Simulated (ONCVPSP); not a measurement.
# Pseudopotential generation for tin: ONCV, PBE

Do these settings give a usable potential? It is generated, then checked for transferability, scattering, ghosts and hardness.

Method: ONCVPSP 4.0.1, PBE, fully relativistic.

4 further runs of the same task are left out: 4 set aside as unsound or not needed.

## Step 1: Starting point

The settings as typed:

```
element                 : tin (Sn, Z = 50)
type                    : optimised norm-conserving Vanderbilt (ONCV)
frozen core             : [Kr] 4d10
valence charge          : 4
reference configuration : 5s2 5p2
partial waves           : 5s: rc 1.80 bohr, ncon 5, nbas 9, qcut 4 1/bohr, 3 projectors, debl 3.2 Ha; 5p: rc 2.65 bohr, ncon 4, nbas 7, qcut 3.7 1/bohr, 2 projectors, debl 1.6 Ha
local potential         : polynomial inside 1.25 bohr (lpopt 5, dvloc0 6 Ha)
core correction         : Teter function, fcfact 5, rcfact 1.5
```

The outer shells as boxes (Hund's rule for the drawing; the calculation is spin-unpolarised):

```
[Kr] core
4d [↑↓][↑↓][↑↓][↑↓][↑↓]
5s [↑↓]
5p [↑ ][↑ ][  ]
```

An earlier all-electron run gives the scale for the radii.

All-electron outer shells of the reference configuration (PBE, scalar-relativistic, ld1.x):

```json
{"shell": "4p", "level (eV)": "-89.70", "outermost node (bohr)": "0.41", "outermost maximum (bohr)": "0.79"}
{"shell": "4d", "level (eV)": "-25.84", "outermost node (bohr)": "0.39", "outermost maximum (bohr)": "0.88"}
{"shell": "5s", "level (eV)": "-10.55", "outermost node (bohr)": "0.98", "outermost maximum (bohr)": "2.01"}
{"shell": "5p", "level (eV)": "-3.69", "outermost node (bohr)": "1.09", "outermost maximum (bohr)": "2.55"}
```

## Step 2: Generating the potential

Input file Sn.dat:

```
# ATOM AND REFERENCE CONFIGURATION
# atsym  z   nc   nv     iexc    psfile
  Sn 50.00    9    2        4      upf
#
#   n    l    f
    1    0    2.00
    2    0    2.00
    2    1    6.00
    3    0    2.00
    3    1    6.00
    3    2   10.00
    4    0    2.00
    4    1    6.00
    4    2   10.00
    5    0    2.00
    5    1    2.00
#
# PSEUDOPOTENTIAL AND OPTIMIZATION
# lmax
    1
#
#   l,   rc,      ep,       ncon, nbas, qcut
    0    1.80    0.00    5    9    4.00
    1    2.65    0.00    4    7    3.70
#
# LOCAL POTENTIAL
# lloc, lpopt,  rc(5),   dvloc0
    4    5    1.25    6.00
#
# VANDERBILT-KLEINMAN-BYLANDER PROJECTORs
# l, nproj, debl
    0    3    3.20
    1    2    1.60
#
# MODEL CORE CHARGE
# icmod, fcfact, rcfact
    3    5.00    1.50
#
# LOG DERIVATIVE ANALYSIS
# epsh1, epsh2, depsh
   -2.00    5.00    0.02
#
# OUTPUT GRID
# rlmax, drl
    6.00    0.01
#
# TEST CONFIGURATIONS
# ncnf
    4
# nvcnf
#   n    l    f
    2
    5    0    2.00
    5    1    1.00
#
    2
    5    0    2.00
    5    1    0.00
#
    2
    5    0    1.00
    5    1    0.00
#
    2
    5    0    1.00
    5    1    3.00
#
```

On the command line:

```bash
$ oncvpspr.x < Sn.dat > Sn.out
```

The output, Sn.out (without the consistency checks and plot data):

```text
ONCVPSP  (Optimized Norm-Conservinng Vanderbilt PSeudopotential)
relativistic version 4.0.1

#   n    l    f        energy (Ha)
    1    0    2.00    -1.0655522D+03
    2    0    2.00    -1.6081147D+02
    2    1    6.00    -1.4173040D+02    -1.5020618D+02
    3    0    2.00    -3.1033947D+01
    3    1    6.00    -2.5179414D+01    -2.6727132D+01
    3    2   10.00    -1.7251231D+01    -1.7570684D+01
    4    0    2.00    -4.9179469D+00
    4    1    6.00    -3.2084411D+00    -3.4865520D+00
    4    2   10.00    -9.3353190D-01    -9.7179204D-01
    5    0    2.00    -3.8738232D-01
    5    1    2.00    -1.3070758D-01    -1.4702796D-01

Reference configufation results
  iterations    25
  all-electron total energy (Ha)   -6.17900165D+03

Begin loop to  construct optimized pseudo wave functions
and semi-local pseudopoentials for all angular momenta

   Wellstate for l =  0  n =  7 kap= -1
     eigenvalue =   2.8126
     asymptotic potential =   3.3126
     half-point radius =  3.4724

   Wellstate for l =  0  n =  8 kap= -1
     eigenvalue =   6.0126
     asymptotic potential =   6.5126
     half-point radius =  3.2480

Calculating optimized projector #   1

 for l=   0

    Fraction of norm inside rc  0.247839
    Optimizing pswf for qcut=   4.00 a_B^-1,  ecut=   7.99 Ha
    Residual kinetic energy error=  2.70D-03 Ha

    Energy error per electron        Cutoff
         Ha          eV             Ha
         0.01000     0.27211        4.05
         0.00100     0.02721       37.71
         0.00010     0.00272       67.58
         0.00001     0.00027       76.12

Calculating optimized projector #   2

 for l=   0

    Fraction of norm inside rc  0.107625
    Optimizing pswf for qcut=   4.00 a_B^-1,  ecut=   7.99 Ha
    Residual kinetic energy error=  8.31D-03 Ha

    Energy error per electron        Cutoff
         Ha          eV             Ha
         0.01000     0.27211        7.84
         0.00100     0.02721        9.20
         0.00010     0.00272       11.24
         0.00001     0.00027       28.29

Calculating optimized projector #   3

 for l=   0

    Fraction of norm inside rc  0.080754
    Optimizing pswf for qcut=   4.00 a_B^-1,  ecut=   7.99 Ha
    Residual kinetic energy error=  3.55D-01 Ha

    Energy error per electron        Cutoff
         Ha          eV             Ha
         0.01000     0.27211       12.00
         0.00100     0.02721       19.12
         0.00010     0.00272       51.64
         0.00001     0.00027      100.91

   Wellstate for l =  1  n =  7 kap= -2
     eigenvalue =   1.4693
     asymptotic potential =   1.9693
     half-point radius =  5.1480

Calculating optimized projector #   1

 for l=   1

    Fraction of norm inside rc  0.357892
    Optimizing pswf for qcut=   3.70 a_B^-1,  ecut=   6.86 Ha
    Residual kinetic energy error=  5.90D-05 Ha

    Energy error per electron        Cutoff
         Ha          eV             Ha
         0.01000     0.27211        1.35
         0.00100     0.02721        4.65
         0.00010     0.00272        6.66
         0.00001     0.00027       16.79

Calculating optimized projector #   2

 for l=   1

    Fraction of norm inside rc  0.149787
    Optimizing pswf for qcut=   3.70 a_B^-1,  ecut=   6.86 Ha
    Residual kinetic energy error=  7.79D-04 Ha

    Energy error per electron        Cutoff
         Ha          eV             Ha
         0.01000     0.27211        4.73
         0.00100     0.02721        6.74
         0.00010     0.00272       13.48
         0.00001     0.00027       23.67

   Wellstate for l =  1  n =  7 kap=  1
     eigenvalue =   1.4530

Calculating optimized projector #   1

 for l=   1

    Fraction of norm inside rc  0.403497
    Optimizing pswf for qcut=   3.70 a_B^-1,  ecut=   6.86 Ha
    Residual kinetic energy error=  7.38D-05 Ha

    Energy error per electron        Cutoff
         Ha          eV             Ha
         0.01000     0.27211        1.44
         0.00100     0.02721        4.68
         0.00010     0.00272        6.91
         0.00001     0.00027       17.97

Calculating optimized projector #   2

 for l=   1

    Fraction of norm inside rc  0.151700
    Optimizing pswf for qcut=   3.70 a_B^-1,  ecut=   6.86 Ha
    Residual kinetic energy error=  9.26D-04 Ha

    Energy error per electron        Cutoff
         Ha          eV             Ha
         0.01000     0.27211        4.70
         0.00100     0.02721        6.90
         0.00010     0.00272       14.75
         0.00001     0.00027       25.24

Construct Vanderbilt / Kleinmman-Bylander projectors

B matrix Hermiticity error, ll=  0  kap= -1
   1   2   -2.2941D-04
   1   3    3.9746D-04
   2   3    2.1782D-04

  Orthonormal projector coefficients -6.0925E+00  5.7541E+00  3.5417E+00

B matrix Hermiticity error, ll=  1  kap= -2
   1   2   -6.7645D-05

  Orthonormal projector coefficients  4.2104E+00  4.7069E-01

B matrix Hermiticity error, ll=  1  kap=  1
   1   2   -7.1169D-05

  Orthonormal projector coefficients  4.2487E+00  5.1448E-01

 Orthonormal scalar projector coefficients, l =  1
  4.2204E+00  4.8684E-01  1.1098E-03  4.8855E-05

 Orthonormal spin-orbit projector coefficients, l =  1
 -1.7830E-01  1.1085E-01  1.4268E-02 -1.5801E-03

Model core correction analysis
  based on d2Exc/dn_idn_j

d2excae - all-electron derivatives

   -2.288550D-02   -1.738160D-02
   -1.738123D-02   -1.902599D-02

d2excps - pseudofunction derivatives with no core correction

   -3.733031D-02   -2.484733D-02
   -2.484972D-02   -2.510939D-02

rms 2nd derivative error    9.449549E-03

rmatch, rhocmatch    1.9359    0.4413

Teter function model core charge with specified parameters

d2excps - pseudofunction derivatives with core correction

   -2.267445D-02   -1.765723D-02
   -1.765678D-02   -2.046819D-02

rms 2nd derivative error    7.543856E-04

Pseudoatom total energy   -3.476894

Diagnostic tests using Vanderbilt-Kleinman-Bylander pseudopotentials
  relativistic with J = L +/- 1/2 projectors

   l  kap   rcore       rmatch      e in        delta e    norm test   slope test

   0  -1   1.8018349   1.8565425  -0.3873823  -0.0000005   1.0000481   1.0000284
run_diag_r: lschvkbbe ERROR   2   0  -1  60  2.81261767E+00  2.48135591E+00
   0  -1   1.8018349   1.8565425   2.8126177  -0.3312618   1.0082730   1.0648626
run_diag_r: lschvkbbe ERROR   3   0  -1  60  6.01261768E+00  5.36135591E+00
   0  -1   1.8018349   1.8565425   6.0126177  -0.6512618   0.5493679   0.3281711

   1  -2   2.6581761   2.7388840  -0.1307076  -0.0000006   1.0000157   1.0000414
   1   1   2.6581761   2.7388840  -0.1470280   0.0000005   1.0000185   1.0000145
   1  -2   2.6581761   2.7388840   1.4692924   0.0000070   1.0001831   1.0001831
   1   1   2.6581761   2.7388840   1.4493804   0.0000087   1.0001761   1.0001761

Diagnostic tests using Vanderbilt-Kleinman-Bylander pseudopotentials
  relativistic with scalar and spin-orbit non-local projectors

   l  kap   rcore       rmatch      e in        delta e    norm test   slope test

   0  -1   1.8018349   1.8565425  -0.3873823  -0.0000005   1.0000481   1.0000284
run_diag_r: lschvkbbe ERROR   2   0  -1  60  2.81261767E+00  2.48135591E+00
   0  -1   1.8018349   1.8565425   2.8126177  -0.3312618   1.0082730   1.0648626
run_diag_r: lschvkbbe ERROR   3   0  -1  60  6.01261768E+00  5.36135591E+00
   0  -1   1.8018349   1.8565425   6.0126177  -0.6512618   0.5493679   0.3281711

   1  -2   2.6581761   2.7388840  -0.1307076  -0.0001270   0.9997905   0.9928163
   1   1   2.6581761   2.7388840  -0.1470280  -0.0001371   0.9998355   0.9961491
   1  -2   2.6581761   2.7388840   1.4692924  -0.0000032   1.0001352   1.0001352
   1   1   2.6581761   2.7388840   1.4493804   0.0000069   1.0001562   1.0001562

Ghost test for J = L + 1/2

 Testing for bound ghosts
   n   l    E NL Schr. Eq   E Basis Diag.   E Cutoff

       0                       -5.221406    137.07  WARNING - GHOST(-)
   1   0       -0.387383       -0.379521    137.07

   2   1       -0.130708       -0.127318     31.29

 Testing for highly-localized positive-energy ghosts
       l    <radius>/rc     E Basis Diag.   E Cutoff

Ghost test for J = L - 1/2

 Testing for bound ghosts
   n   l    E NL Schr. Eq   E Basis Diag.   E Cutoff

       0                       -5.221406    137.07  WARNING - GHOST(-)
   1   0       -0.387383       -0.379521    137.07

   2   1       -0.147027       -0.144519     31.29

 Testing for highly-localized positive-energy ghosts
       l    <radius>/rc     E Basis Diag.   E Cutoff

       1        0.817679        3.676760     31.29  WARNING - GHOST(+)

Test configuration 0

   n   l kap    f        eae           eps        diff
   1   0  -1  2.0000-1065.55219667
   2   0  -1  2.0000 -160.81146566
   2   1  -2  4.0000 -141.73040319
   2   1   1  2.0000 -150.20617648
   3   0  -1  2.0000  -31.03394713
   3   1  -2  4.0000  -25.17941398
   3   1   1  2.0000  -26.72713212
   3   2  -3  6.0000  -17.25123052
   3   2   2  4.0000  -17.57068379
   4   0  -1  2.0000   -4.91794695
   4   1  -2  4.0000   -3.20844114
   4   1   1  2.0000   -3.48655200
   4   2  -3  6.0000   -0.93353190
   4   2   2  4.0000   -0.97179204
   5   0  -1  2.0000   -0.38738232   -0.38738279   -4.69E-07
   5   1  -2  1.3333   -0.13070758   -0.13070821   -6.29E-07
   5   1   1  0.6667   -0.14702796   -0.14702742    5.39E-07

    Total energies and differences
      AE_ref= -6.17900165E+03  AE_tst= -6.17900165E+03  dif=  0.00E+00
      PS_ref= -3.47689421E+00  PS_tst= -3.47689421E+00  dif= -1.33E-15
      PSP excitation error=  1.33E-15

Test configuration 1

   n   l kap    f        eae           eps        diff
   1   0  -1  2.0000-1065.84836420
   2   0  -1  2.0000 -161.10617231
   2   1  -2  4.0000 -142.02526359
   2   1   1  2.0000 -150.50109570
   3   0  -1  2.0000  -31.32825041
   3   1  -2  4.0000  -25.47372356
   3   1   1  2.0000  -27.02145921
   3   2  -3  6.0000  -17.54550019
   3   2   2  4.0000  -17.86495823
   4   0  -1  2.0000   -5.21169642
   4   1  -2  4.0000   -3.50220147
   4   1   1  2.0000   -3.78031486
   4   2  -3  6.0000   -1.22640365
   4   2   2  4.0000   -1.26475466
   5   0  -1  2.0000   -0.65431353   -0.65835469   -4.04E-03
   5   1  -2  0.6667   -0.37037424   -0.37444240   -4.07E-03
   5   1   1  0.3333   -0.39131849   -0.39541543   -4.10E-03

    Total energies and differences
      AE_ref= -6.17900165E+03  AE_tst= -6.17874853E+03  dif=  2.53E-01
      PS_ref= -3.47689421E+00  PS_tst= -3.22213978E+00  dif=  2.55E-01
      PSP excitation error= -1.63E-03

Test configuration 2

   n   l kap    f        eae           eps        diff
   1   0  -1  2.0000-1066.20189117
   2   0  -1  2.0000 -161.45652186
   2   1  -2  4.0000 -142.37592104
   2   1   1  2.0000 -150.85187639
   3   0  -1  2.0000  -31.67773088
   3   1  -2  4.0000  -25.82321217
   3   1   1  2.0000  -27.37099006
   3   2  -3  6.0000  -17.89491301
   3   2   2  4.0000  -18.21438223
   4   0  -1  2.0000   -5.55971706
   4   1  -2  4.0000   -3.85007984
   4   1   1  2.0000   -4.12825695
   4   2  -3  6.0000   -1.57199207
   4   2   2  4.0000   -1.61054317
   5   0  -1  2.0000   -0.95864086   -0.97131076   -1.27E-02
   5   1  -2  0.0000   -0.64581166   -0.64581166    0.00E+00
   5   1   1  0.0000   -0.67169187   -0.67169187    0.00E+00

    Total energies and differences
      AE_ref= -6.17900165E+03  AE_tst= -6.17823511E+03  dif=  7.67E-01
      PS_ref= -3.47689421E+00  PS_tst= -2.70069684E+00  dif=  7.76E-01
      PSP excitation error= -9.65E-03

Test configuration 3

   n   l kap    f        eae           eps        diff
   1   0  -1  2.0000-1066.65456670
   2   0  -1  2.0000 -161.90275272
   2   1  -2  4.0000 -142.82247595
   2   1   1  2.0000 -151.29862320
   3   0  -1  2.0000  -32.12336476
   3   1  -2  4.0000  -26.26881871
   3   1   1  2.0000  -27.81667015
   3   2  -3  6.0000  -18.34032582
   3   2   2  4.0000  -18.65980790
   4   0  -1  2.0000   -6.00256831
   4   1  -2  4.0000   -4.29207386
   4   1   1  2.0000   -4.57056558
   4   2  -3  6.0000   -2.00732381
   4   2   2  4.0000   -2.04636949
   5   0  -1  1.0000   -1.32126473   -1.34706011   -2.58E-02
   5   1  -2  0.0000   -0.97484305   -0.97484305    0.00E+00
   5   1   1  0.0000   -1.00663968   -1.00663968    0.00E+00

    Total energies and differences
      AE_ref= -6.17900165E+03  AE_tst= -6.17709694E+03  dif=  1.90E+00
      PS_ref= -3.47689421E+00  PS_tst= -1.54343204E+00  dif=  1.93E+00
      PSP excitation error= -2.88E-02

Test configuration 4

   n   l kap    f        eae           eps        diff
   1   0  -1  2.0000-1065.60951739
   2   0  -1  2.0000 -160.86728113
   2   1  -2  4.0000 -141.78614356
   2   1   1  2.0000 -150.26193139
   3   0  -1  2.0000  -31.09043586
   3   1  -2  4.0000  -25.23587818
   3   1   1  2.0000  -26.78359512
   3   2  -3  6.0000  -17.30759485
   3   2   2  4.0000  -17.62704220
   4   0  -1  2.0000   -4.97463432
   4   1  -2  4.0000   -3.26490278
   4   1   1  2.0000   -3.54308600
   4   2  -3  6.0000   -0.98760810
   4   2   2  4.0000   -1.02604315
   5   0  -1  1.0000   -0.41910286   -0.42024503   -1.14E-03
   5   1  -2  2.0000   -0.15308355   -0.15305345    3.01E-05
   5   1   1  1.0000   -0.17083672   -0.17102386   -1.87E-04

    Total energies and differences
      AE_ref= -6.17900165E+03  AE_tst= -6.17874589E+03  dif=  2.56E-01
      PS_ref= -3.47689421E+00  PS_tst= -3.22056941E+00  dif=  2.56E-01
      PSP excitation error= -5.64E-04
```

Run time: 4.2 s. Hardware: 1 thread, shared host.

Densities times 4π (e/bohr³); a dash where the program caps the true core:

```csv
r (bohr),pseudo valence,true core,model core
0.132,0.003101,–,2.192
0.398,0.03265,–,2.079
0.663,0.08593,–,1.87
0.928,0.2001,–,1.592
1.193,0.3051,–,1.282
1.458,0.4107,–,0.9738
1.723,0.4591,1.011,0.695
1.988,0.4164,0.362,0.464
2.252,0.3359,0.1356,0.2885
2.518,0.252,0.05215,0.1646
2.782,0.182,0.02071,0.08587
3.048,0.1282,0.008322,0.03976
3.312,0.08941,0.003417,0.01605
```

## Step 3: The configuration tests of the same run

The tests as a table, with energies relative to 5s2 5p2.

```csv
valence configuration,charge,ΔE all-electron (eV),error AE − PS (meV)
5s2 5p1,+1,6.888,-44
5s2 5p0,+2,20.859,-263
5s1 5p0,+3,51.828,-784
5s1 5p3,0,6.960,-15
```

## Step 4: Scattering by logarithmic derivatives

Taken from the files of the generation run. The phase is arctan(r·R′/R) of the radial function R, unwrapped, with energies in Ha. A pole is an energy at which the radial function vanishes at the test radius. The pseudo phase is shifted by a multiple of π to meet the all-electron one at the reference energy. Levels narrower than the energy grid can be missing from the poles. The last column is the largest difference on the grid between −0.5 and +0.5 Ha.

| channel | radius (bohr) | reference (Ha) | poles AE | poles PS | window around the reference with phases within 0.05 rad (Ha) | largest difference near zero (rad) |
| --- | --- | --- | --- | --- | --- | --- |
| s | 1.82 | -0.39 | 2.88 | 2.88 | the whole range | 0.000 |
| p3/2 | 2.69 | -0.13 | 0.83, 4.86 | 0.83, 3.28 | below 2.2 | 0.001 |
| p1/2 | 2.69 | -0.15 | 0.73, 4.69 | 0.73, 3.46 | below 2.2 | 0.000 |

Phases (rad) along the scan:

```csv
E (Ha),p3/2 AE,p3/2 PS,s AE,s PS
-1.98,1.312,1.310,1.046,1.045
-1.62,1.266,1.265,0.915,0.915
-1.26,1.190,1.189,0.697,0.697
-0.90,1.034,1.033,0.312,0.312
-0.54,0.570,0.569,-0.253,-0.253
-0.18,-0.703,-0.703,-0.750,-0.750
0.18,-1.291,-1.291,-1.046,-1.047
0.54,-1.483,-1.483,-1.218,-1.218
0.90,-1.589,-1.589,-1.324,-1.324
1.26,-1.676,-1.676,-1.397,-1.397
1.62,-1.784,-1.785,-1.451,-1.451
1.98,-2.002,-2.007,-1.493,-1.493
2.34,-2.847,-2.973,-1.527,-1.527
2.70,-4.127,-4.250,-1.557,-1.557
3.06,-4.438,-4.556,-1.584,-1.584
3.42,-4.551,-4.989,-1.610,-1.610
3.78,-4.613,-7.613,-1.636,-1.636
4.14,-4.654,-7.733,-1.664,-1.664
4.50,-4.686,-7.783,-1.694,-1.694
4.86,-4.713,-7.816,-1.729,-1.729
```

## Step 5: Convergence and ghost test

Read off the output, the cutoffs (Ha) at which the residual kinetic energy of the hardest occupied pseudo-wave falls to 1 and 0.1 mHa per electron: 38 Ha and 68 Ha.

The program's own ghost test: GHOST(-) flagged for s at -142.1 eV; GHOST(+) flagged for p1/2 at 100.0 eV.

Cutoff (Ha) at which the first wave of each channel reaches a given error (Ha per electron):

```csv
error,s,p
1.0e-02,4.1,1.3
3.2e-03,5.9,3.2
1.0e-03,37.7,4.6
3.2e-04,61.4,5.5
1.0e-04,67.6,6.7
3.2e-05,72.5,8.8
1.0e-05,76.1,16.8
```

## Step 6: Results

| quantity | value |
| --- | --- |
| cutoffs for 1 and 0.1 mHa per electron, occupied waves | 38 Ha and 68 Ha |
| bound ghosts | s at -142.08 eV |
| GHOST(+) flags | p1/2 at 100 eV |
| largest test error (AE − PS) | -784 meV, for 5s1 5p0 |
| largest phase difference near zero energy, channels read | 0.001 rad |
| rms error of d²Exc/dn², without and with the model core | 9.45 and 0.75 mHa |

**Reading.** A bound ghost (s) makes it unfit for use: electrons can fall into a state that the atom doesn't have. By total energies transferability is poor: the largest error is 784 meV on 51.8 eV, for 5s1 5p0. That test lies far up in energy; among those under 40 eV, nearer to bonding, the largest error is 263 meV. It counts as hard, with 38 Ha needed at the looser tolerance. At the looser tolerance the 5s wave is the slowest; 5p needs 5 Ha. Near zero energy the phases of the channels with partial waves agree within 0.001 rad. The program also flags highly localised states, GHOST(+) (p1/2). These are tests on the free atom; a crystal test is still owed.
